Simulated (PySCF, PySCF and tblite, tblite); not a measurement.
**C4H11NSi: a path driven as ring inversion, and NMR exchange**

How fast is ring inversion in C4H11NSi (`C1CNC[SiH2]C1`), and when do the exchanging lines merge?

Programs: PySCF 2.14.0 with density-fitted response routines of our own, and tblite 0.8.0. All values are computed, except where a source is named. Atoms count from 0 throughout.

## 1. The starting structure

17 atoms, charge 0, multiplicity 1; geometry from: force field or distance geometry start.

Bonds of the start (Å): C0–C1 1.56, C0–C5 1.52, C0–H6 1.09, C0–H7 1.10, C1–H8 1.09, C1–H9 1.10, C1–N2 1.47, C3–H11 1.09, C3–H12 1.09, C3–Si4 1.90, C5–H15 1.10, C5–H16 1.09, N2–C3 1.47, N2–H10 1.02, Si4–C5 1.89, Si4–H13 1.48, Si4–H14 1.49.

## 2. GFN2-xTB relaxation, start minimum

Job settings and geometry (Å):

```
{"job": {"xc": "GFN2-xTB", "basis": "xTB", "kind": "relax"}, "charge": 0, "multiplicity": 1}
C     -0.614100    -1.280000     0.380900
C     -1.470700    -0.246700    -0.407200
N     -1.154900     1.139300    -0.038900
C      0.164800     1.601500    -0.498700
Si     1.549600     0.560200     0.272500
C      0.876400    -1.194100     0.076900
H     -0.974600    -2.283700     0.134400
H     -0.786500    -1.136000     1.462600
H     -1.349100    -0.404900    -1.477000
H     -2.527000    -0.431700    -0.165000
H     -1.259000     1.267200     0.965300
H      0.214300     1.543100    -1.581900
H      0.292400     2.645300    -0.199200
H      1.700400     0.880200     1.707800
H      2.842500     0.742900    -0.441100
H      1.430600    -1.873700     0.747600
H      1.058000    -1.516900    -0.948800
```

On the command line:

```sh
$ OMP_NUM_THREADS=1 python ens_run.py task.json out
```

This one command runs the whole study; its stages follow in the order run.

What it wrote:

```text
step      E/eV     max force
  0    -511.76232    1.119
  1    -511.79965    0.442
  2    -511.81728    0.365
  3    -511.82789    0.225
  4    -511.83373    0.184
  5    -511.83762    0.193
  6    -511.84117    0.165
  7    -511.84408    0.120
  8    -511.84577    0.089
  9    -511.84667    0.093
 10    -511.84734    0.081
 11    -511.84807    0.101
 12    -511.84880    0.082
 13    -511.84937    0.059
 14    -511.84978    0.063
 15    -511.85016    0.071
 16    -511.85056    0.075
 17    -511.85089    0.044
 18    -511.85116    0.039
 19    -511.85139    0.040
 20    -511.85164    0.057
 21    -511.85185    0.044
 22    -511.85200    0.031
 23    -511.85211    0.031
 24    -511.85225    0.044
 25    -511.85245    0.060
 26    -511.85269    0.053
 27    -511.85289    0.031
 28    -511.85302    0.029
 29    -511.85312    0.031
 30    -511.85325    0.038
 31    -511.85335    0.027
 32    -511.85342    0.016
 33    -511.85346    0.014
 34    -511.85350    0.020
 35    -511.85353    0.022
 36    -511.85357    0.014
 37    -511.85359    0.012
 38    -511.85361    0.012
 39    -511.85364    0.017
 40    -511.85366    0.017
 41    -511.85368    0.011
 42    -511.85369    0.011
 43    -511.85371    0.011
 44    -511.85372    0.012
 45    -511.85373    0.009
 46    -511.85374    0.005
 47    -511.85374    0.005
 48    -511.85375    0.005
 49    -511.85375    0.006
 50    -511.85375    0.004
 51    -511.85375    0.005
 52    -511.85376    0.004
 53    -511.85376    0.004
 54    -511.85376    0.002
```

The energy fell by 0.091 eV, and the atoms moved 0.06 Å (root mean square).

## 3. Relaxed scan, ring torsion 3 driven

Job settings and geometry (Å):

```
{"job": {"xc": "GFN2-xTB", "basis": "xTB", "coordinate": [["t", [2, 3, 4, 5], 1.0]], "kind": "drive"}, "charge": 0, "multiplicity": 1}
C     -0.602500    -1.272934     0.411095
C     -1.425343    -0.250655    -0.386115
N     -1.173153     1.140732    -0.074082
C      0.152273     1.606334    -0.472869
Si     1.556378     0.544847     0.277488
C      0.883639    -1.221468     0.059423
H     -1.000264    -2.271819     0.211471
H     -0.734325    -1.073859     1.478990
H     -1.235551    -0.385054    -1.455516
H     -2.490380    -0.431188    -0.206703
H     -1.300396     1.291482     0.922700
H      0.183446     1.570547    -1.566012
H      0.226432     2.658671    -0.193191
H      1.687116     0.856008     1.708233
H      2.827215     0.731732    -0.423978
H      1.428457    -1.938437     0.675930
H      1.009956    -1.542908    -0.976774
```

What it wrote:

```text
point  coordinate     E/eV
  0     28.800     -511.82703
  1     14.800     -511.77059
  2      0.500     -511.71162
  3    -13.900     -511.66525
  4    -28.300     -511.64532
  5    -42.600     -511.64864
```

The highest point is number 4, 4.2 kcal/mol above the first.

## 4. Relaxed scan, ring torsion 0 driven

Job settings and geometry (Å):

```
{"job": {"xc": "GFN2-xTB", "basis": "xTB", "coordinate": [["t", [5, 0, 1, 2], 1.0]], "kind": "drive"}, "charge": 0, "multiplicity": 1}
C     -0.644728    -1.149701     0.498961
C     -1.237113    -0.337739    -0.661789
N     -1.149304     1.104080    -0.517556
C      0.088287     1.621755     0.056713
Si     1.574791     0.453483    -0.183686
C      0.878741    -1.233906     0.376024
H     -1.078940    -2.152520     0.503036
H     -0.918994    -0.670616     1.442418
H     -0.707083    -0.613425    -1.582074
H     -2.292112    -0.586873    -0.801202
H     -1.938903     1.449862     0.016746
H      0.273055     2.602642    -0.392014
H     -0.012891     1.797933     1.139085
H      2.675149     0.903525     0.677313
H      2.014595     0.416290    -1.582548
H      1.308001    -1.557932     1.324900
H      1.132873    -2.003847    -0.353991
```

What it wrote:

```text
point  coordinate     E/eV
  0    -67.400     -511.60742
  1    -52.400     -511.61876
  2    -39.500     -511.66536
  3    -26.400     -511.66726
  4    -13.000     -511.64793
  5      0.500     -511.63276
  6     14.100     -511.63360
  7     27.400     -511.63826
  8     40.700     -511.63226
  9     54.000     -511.61193
 10     67.700     -511.76714
```

## 5. Nudged elastic band, leg 2

The job, as its differences from that of step 4:

```diff
@@ -1,2 +1,2 @@
-{"job": {"xc": "GFN2-xTB", "basis": "xTB", "coordinate": [["t", [5, 0, 1, 2], 1.0]], "kind": "drive"}, "charge": 0, "multiplicity": 1}
+{"job": {"xc": "GFN2-xTB", "basis": "xTB", "kind": "neb"}, "charge": 0, "multiplicity": 1}
 C     -0.644728    -1.149701     0.498961
```

What it wrote:

```text
image   E - E0 / eV
  0       0.0000
  1       0.0175
  2       0.0656
  3       0.0490
  4       0.0061
  5      -0.0125
  6      -0.0180
```

The highest point is number 2, 1.5 kcal/mol above the first.

## 6. Saddle search, leg 2

Job settings and geometry (Å):

```
{"job": {"xc": "GFN2-xTB", "basis": "xTB", "kind": "saddle"}, "charge": 0, "multiplicity": 1}
C     -0.585550    -1.128068     0.530121
C     -1.295627    -0.368124    -0.591607
N     -0.930205     1.042407    -0.741577
C      0.072900     1.570632     0.167264
Si     1.614708     0.495123    -0.119321
C      0.925760    -1.227586     0.318285
H     -1.021995    -2.129380     0.583110
H     -0.787490    -0.636323     1.483982
H     -1.069049    -0.868861    -1.543989
H     -2.377292    -0.453528    -0.430425
H     -1.759950     1.623417    -0.732187
H      0.243768     2.612128    -0.108709
H     -0.249134     1.576266     1.221629
H      2.732794     0.881326     0.748783
H      1.968204     0.583191    -1.537528
H      1.382684    -1.625350     1.225710
H      1.135475    -1.947271    -0.473540
```

What it wrote:

```text
step      E/eV     max force
  0    -511.58813   0.0478
  1    -511.59555   0.0652
  2    -511.60147   0.1043
  3    -511.60485   0.0878
  4    -511.60580   0.0364
  5    -511.60587   0.0132
  6    -511.60590   0.0000
lowest wavenumbers (cm-1): -119.6 135.6 279.0 306.1 378.5 466.8
```

Point group C1; 1 imaginary mode, 120i cm⁻¹, carried by N2, C1, H10, H8. Steps downhill from it reached both ends.

## 7. Nudged elastic band, leg 3

Job settings and geometry (Å):

```
{"job": {"xc": "GFN2-xTB", "basis": "xTB", "kind": "neb"}, "charge": 0, "multiplicity": 1}
C     -0.494228    -1.187529     0.565129
C     -1.431067    -0.354708    -0.318259
N     -0.771749     0.779398    -0.940707
C      0.025981     1.585847    -0.024328
Si     1.628961     0.565255     0.141956
C      0.935383    -1.203230     0.031550
H     -0.896837    -2.201971     0.627021
H     -0.489665    -0.780783     1.579410
H     -1.809716    -0.977886    -1.136210
H     -2.298606    -0.047429     0.295697
H     -1.470359     1.342514    -1.415590
H      0.213041     2.552286    -0.491301
H     -0.492287     1.784644     0.925664
H      2.290263     0.809647     1.432718
H      2.539514     0.856661    -0.966451
H      1.529444    -1.911923     0.608419
H      0.928133    -1.556681    -0.999196
```

What it wrote:

```text
image   E - E0 / eV
  0       0.0000
  1       0.0288
  2       0.0300
  3       0.0404
  4       0.0469
  5       0.0382
  6       0.0312
```

The highest point is number 4, 1.1 kcal/mol above the first.

## 8. Saddle search, leg 3

Job settings and geometry (Å):

```
{"job": {"xc": "GFN2-xTB", "basis": "xTB", "kind": "saddle"}, "charge": 0, "multiplicity": 1}
C     -0.472260    -1.394506     0.418826
C     -1.430768    -0.259654    -0.006280
N     -0.831891     0.644892    -0.968774
C      0.052406     1.611000    -0.331761
Si     1.549583     0.618322     0.320324
C      0.979629    -1.163521    -0.002713
H     -0.813105    -2.335803    -0.018724
H     -0.522145    -1.507248     1.503477
H     -2.324988    -0.696433    -0.458735
H     -1.756076     0.291843     0.894924
H     -1.561596     1.124190    -1.486688
H      0.354387     2.343977    -1.080618
H     -0.463460     2.166725     0.470421
H      1.792191     0.887265     1.745494
H      2.774075     0.921375    -0.429067
H      1.611745    -1.894076     0.502495
H      1.062272    -1.358345    -1.072602
```

What it wrote:

```text
step      E/eV     max force
  0    -511.62490   0.0385
  1    -511.63104   0.0784
  2    -511.62767   0.0236
  3    -511.63085   0.0225
  4    -511.63168   0.0852
  5    -511.63150   0.0093
  6    -511.63207   0.0091
  7    -511.63208   0.0010
lowest wavenumbers (cm-1): -72.5 162.5 282.6 301.3 380.8 466.0
```

Point group C1; 1 imaginary mode, 72i cm⁻¹, carried by C1, C3, C0, H9. Steps downhill from it reached both ends.

## 9. Nudged elastic band, leg 4

Job settings and geometry (Å):

```
{"job": {"xc": "GFN2-xTB", "basis": "xTB", "kind": "neb"}, "charge": 0, "multiplicity": 1}
C     -0.460857    -1.440149     0.344753
C     -1.390958    -0.232024     0.126999
N     -0.913908     0.621245    -0.945755
C      0.066717     1.593230    -0.485613
Si     1.472309     0.637864     0.390376
C      0.995660    -1.149405    -0.026718
H     -0.817711    -2.281668    -0.253115
H     -0.522198    -1.734963     1.394166
H     -2.390134    -0.595110    -0.126808
H     -1.476480     0.335517     1.070385
H     -1.692584     1.097780    -1.389273
H      0.436278     2.131103    -1.360596
H     -0.382655     2.345975     0.184298
H      1.451250     0.887541     1.840220
H      2.791843     0.993403    -0.139397
H      1.644906    -1.883055     0.450124
H      1.110986    -1.277879    -1.103918
```

What it wrote:

```text
image   E - E0 / eV
  0       0.0000
  1       0.0120
  2       0.0343
  3       0.0217
  4      -0.0404
  5      -0.1285
  6      -0.1722
```

The highest point is number 2, 0.8 kcal/mol above the first.

## 10. Saddle search, leg 4

Job settings and geometry (Å):

```
{"job": {"xc": "GFN2-xTB", "basis": "xTB", "kind": "saddle"}, "charge": 0, "multiplicity": 1}
C     -0.476501    -1.482116     0.142813
C     -1.348316    -0.226832     0.241259
N     -1.042030     0.668372    -0.858693
C      0.044934     1.590161    -0.573325
Si     1.443058     0.663495     0.339275
C      1.032887    -1.181993     0.129617
H     -0.751948    -1.996885    -0.779151
H     -0.723874    -2.143708     0.975466
H     -2.399970    -0.521511     0.181752
H     -1.192639     0.256533     1.220673
H     -1.865921     1.180007    -1.153760
H      0.394901     1.991427    -1.527545
H     -0.290364     2.452437     0.027207
H      1.430307     1.044614     1.762772
H      2.756560     0.989327    -0.224165
H      1.533371    -1.755449     0.909880
H      1.455543    -1.527878    -0.814075
```

What it wrote:

```text
step      E/eV     max force
  0    -511.60634   0.0372
  1    -511.60974   0.0695
  2    -511.60883   0.0213
  3    -511.60997   0.0303
  4    -511.61101   0.0383
  5    -511.61133   0.0524
  6    -511.61156   0.0010
lowest wavenumbers (cm-1): -106.2 98.7 282.4 323.4 397.1 450.5
```

Point group C1; 1 imaginary mode, 106i cm⁻¹, carried by C5, H16, H15, C0. Steps downhill from it reached both ends.

## 11. Shieldings, start: PBE0/pcSseg-1

Job settings and geometry (Å):

```
{"job": {"kind": "nmr", "xc": "PBE0", "basis": "pcSseg-1", "pop": false}, "charge": 0, "multiplicity": 1}
C     -0.602500    -1.272934     0.411095
C     -1.425343    -0.250655    -0.386115
N     -1.173153     1.140732    -0.074082
C      0.152273     1.606334    -0.472869
Si     1.556378     0.544847     0.277488
C      0.883639    -1.221468     0.059423
H     -1.000264    -2.271819     0.211471
H     -0.734325    -1.073859     1.478990
H     -1.235551    -0.385054    -1.455516
H     -2.490380    -0.431188    -0.206703
H     -1.300396     1.291482     0.922700
H      0.183446     1.570547    -1.566012
H      0.226432     2.658671    -0.193191
H      1.687116     0.856008     1.708233
H      2.827215     0.731732    -0.423978
H      1.428457    -1.938437     0.675930
H      1.009956    -1.542908    -0.976774
```

What it wrote:

```text
coarse grid: 13856 points
cycle   1  E = -502.7846338337  dE =  5.241e-01  |g| = 4.155e-01  |ddm| = 3.562e+00
cycle   2  E = -502.7670500577  dE =  1.758e-02  |g| = 4.987e-01  |ddm| = 9.145e-01
cycle   3  E = -502.8297176997  dE = -6.267e-02  |g| = 5.569e-02  |ddm| = 5.476e-01
cycle   4  E = -502.8303371776  dE = -6.195e-04  |g| = 1.691e-02  |ddm| = 6.248e-02
cycle   5  E = -502.8303844294  dE = -4.725e-05  |g| = 8.291e-03  |ddm| = 2.031e-02
cycle   6  E = -502.8303990112  dE = -1.458e-05  |g| = 8.292e-04  |ddm| = 7.489e-03
cycle   7  E = -502.8303991956  dE = -1.844e-07  |g| = 2.324e-04  |ddm| = 1.322e-03
final grid: 126848 points
cycle   8  E = -502.8640292237  dE = -3.450e-05  |g| = 8.097e-03  |ddm| = 2.776e-02
cycle   9  E = -502.8640190078  dE =  1.022e-05  |g| = 1.030e-02  |ddm| = 1.730e-02
cycle  10  E = -502.8640461047  dE = -2.710e-05  |g| = 5.837e-04  |ddm| = 9.954e-03
cycle  11  E = -502.8640461695  dE = -6.479e-08  |g| = 2.135e-04  |ddm| = 7.010e-04
cycle  12  E = -502.8640461780  dE = -8.500e-09  |g| = 6.042e-05  |ddm| = 1.915e-04
cycle  13  E = -502.8640461788  dE = -7.565e-10  |g| = 1.110e-05  |ddm| = 6.759e-05
converged SCF energy = -502.8640461788

GIAO shielding tensors (ppm)
atom      isotropic    diamagn.    paramagn.     s11        s22        s33       span
  0 C      154.670     249.016     -94.346    134.579    161.971    167.460     32.881
  1 C      133.116     245.126    -112.010    120.228    128.197    150.924     30.697
  2 N      217.796     319.544    -101.749    178.714    189.214    285.460    106.746
  3 C      150.774     249.061     -98.287    133.134    133.376    185.814     52.680
  4 Si     411.156     879.938    -468.782    381.350    417.617    434.500     53.150
  5 C      177.180     251.032     -73.852    159.792    184.006    187.743     27.950
  6 H       29.777      30.557      -0.780     24.950     27.991     36.391     11.440
  7 H       30.546      31.843      -1.297     27.469     28.586     35.583      8.114
  8 H       29.377      30.857      -1.480     25.381     28.795     33.955      8.574
  9 H       28.476      29.435      -0.959     22.744     27.893     34.791     12.048
 10 H       32.161      33.559      -1.397     24.902     31.556     40.026     15.125
 11 H       29.136      30.041      -0.905     24.588     28.174     34.646     10.058
 12 H       28.826      29.126      -0.300     24.090     27.405     34.982     10.892
 13 H       27.818      29.481      -1.663     24.848     25.578     33.028      8.180
 14 H       27.813      28.877      -1.064     24.732     25.145     33.563      8.831
 15 H       30.607      29.956       0.650     25.818     27.758     38.243     12.426
 16 H       30.804      31.141      -0.337     27.209     28.543     36.660      9.450
```

It took 9.7 s on 1 thread of AMD EPYC 9R45, shared host; peak memory 0.76 GiB.

Key values: HOMO -5.86 eV, LUMO 1.14 eV; dipole 0.87 D.

## 12. Shieldings, saddle of leg 2: PBE0/pcSseg-1

Job settings and geometry (Å):

```
{"job": {"kind": "nmr", "xc": "PBE0", "basis": "pcSseg-1", "pop": false}, "charge": 0, "multiplicity": 1}
C     -0.566200    -1.123867     0.558464
C     -1.334541    -0.389287    -0.539556
N     -0.961482     1.009935    -0.760290
C      0.069224     1.581453     0.089268
Si     1.633747     0.504128    -0.056031
C      0.921142    -1.239698     0.230568
H     -1.006494    -2.119595     0.664681
H     -0.698070    -0.606923     1.511378
H     -1.166004    -0.923229    -1.486414
H     -2.406325    -0.458696    -0.316089
H     -1.788699     1.594732    -0.741655
H      0.253088     2.593889    -0.276355
H     -0.243617     1.686121     1.142408
H      2.597548     0.878903     0.987690
H      2.227969     0.631810    -1.388164
H      1.430921    -1.762118     1.040788
H      1.037794    -1.857557    -0.660690
```

What it wrote:

```text
coarse grid: 13856 points
cycle   1  E = -502.7757157462  dE =  5.288e-01  |g| = 4.215e-01  |ddm| = 3.584e+00
cycle   2  E = -502.7553268651  dE =  2.039e-02  |g| = 5.174e-01  |ddm| = 8.941e-01
cycle   3  E = -502.8217636792  dE = -6.644e-02  |g| = 5.016e-02  |ddm| = 5.260e-01
cycle   4  E = -502.8222529177  dE = -4.892e-04  |g| = 1.491e-02  |ddm| = 5.231e-02
cycle   5  E = -502.8222885508  dE = -3.563e-05  |g| = 7.405e-03  |ddm| = 1.685e-02
cycle   6  E = -502.8223000734  dE = -1.152e-05  |g| = 8.434e-04  |ddm| = 6.429e-03
cycle   7  E = -502.8223002555  dE = -1.820e-07  |g| = 1.995e-04  |ddm| = 1.236e-03
final grid: 126848 points
cycle   8  E = -502.8563915340  dE = -4.652e-05  |g| = 8.209e-03  |ddm| = 3.211e-02
cycle   9  E = -502.8563812963  dE =  1.024e-05  |g| = 1.044e-02  |ddm| = 1.685e-02
cycle  10  E = -502.8564087446  dE = -2.745e-05  |g| = 6.477e-04  |ddm| = 9.694e-03
cycle  11  E = -502.8564088263  dE = -8.170e-08  |g| = 2.190e-04  |ddm| = 7.322e-04
cycle  12  E = -502.8564088352  dE = -8.893e-09  |g| = 7.031e-05  |ddm| = 1.969e-04
cycle  13  E = -502.8564088362  dE = -1.006e-09  |g| = 1.377e-05  |ddm| = 7.255e-05
cycle  14  E = -502.8564088362  dE = -4.320e-11  |g| = 2.571e-06  |ddm| = 1.742e-05
converged SCF energy = -502.8564088362

GIAO shielding tensors (ppm)
atom      isotropic    diamagn.    paramagn.     s11        s22        s33       span
  0 C      163.881     247.788     -83.907    158.194    165.796    167.652      9.458
  1 C      137.616     243.484    -105.868    121.289    133.980    157.578     36.289
  2 N      243.206     318.005     -74.800    192.411    227.547    309.659    117.248
  3 C      160.196     248.677     -88.481    136.763    154.340    189.485     52.722
  4 Si     395.610     879.095    -483.484    366.733    392.833    427.266     60.533
  5 C      180.760     251.342     -70.582    164.288    183.899    194.094     29.806
  6 H       30.027      29.963       0.064     24.297     28.260     37.523     13.226
  7 H       29.643      31.509      -1.866     26.756     27.392     34.782      8.026
  8 H       28.425      30.059      -1.634     23.329     27.679     34.268     10.938
  9 H       28.521      29.838      -1.317     23.272     28.011     34.280     11.007
 10 H       31.354      32.216      -0.863     20.164     31.377     42.519     22.355
 11 H       29.199      29.090       0.109     24.895     27.429     35.272     10.377
 12 H       28.855      30.671      -1.815     24.445     26.552     35.569     11.125
 13 H       27.498      28.490      -0.992     24.066     25.166     33.261      9.195
 14 H       27.508      28.469      -0.961     24.104     25.145     33.275      9.171
 15 H       30.671      29.831       0.840     25.874     27.780     38.358     12.483
 16 H       31.008      30.592       0.416     26.756     28.370     37.898     11.142
```

It took 10 s on 1 thread of AMD EPYC 9R45, shared host; peak memory 0.77 GiB.

In short: HOMO -5.96 eV, LUMO 0.98 eV; dipole 1.36 D.

(Part 1 of 2 ends here.)
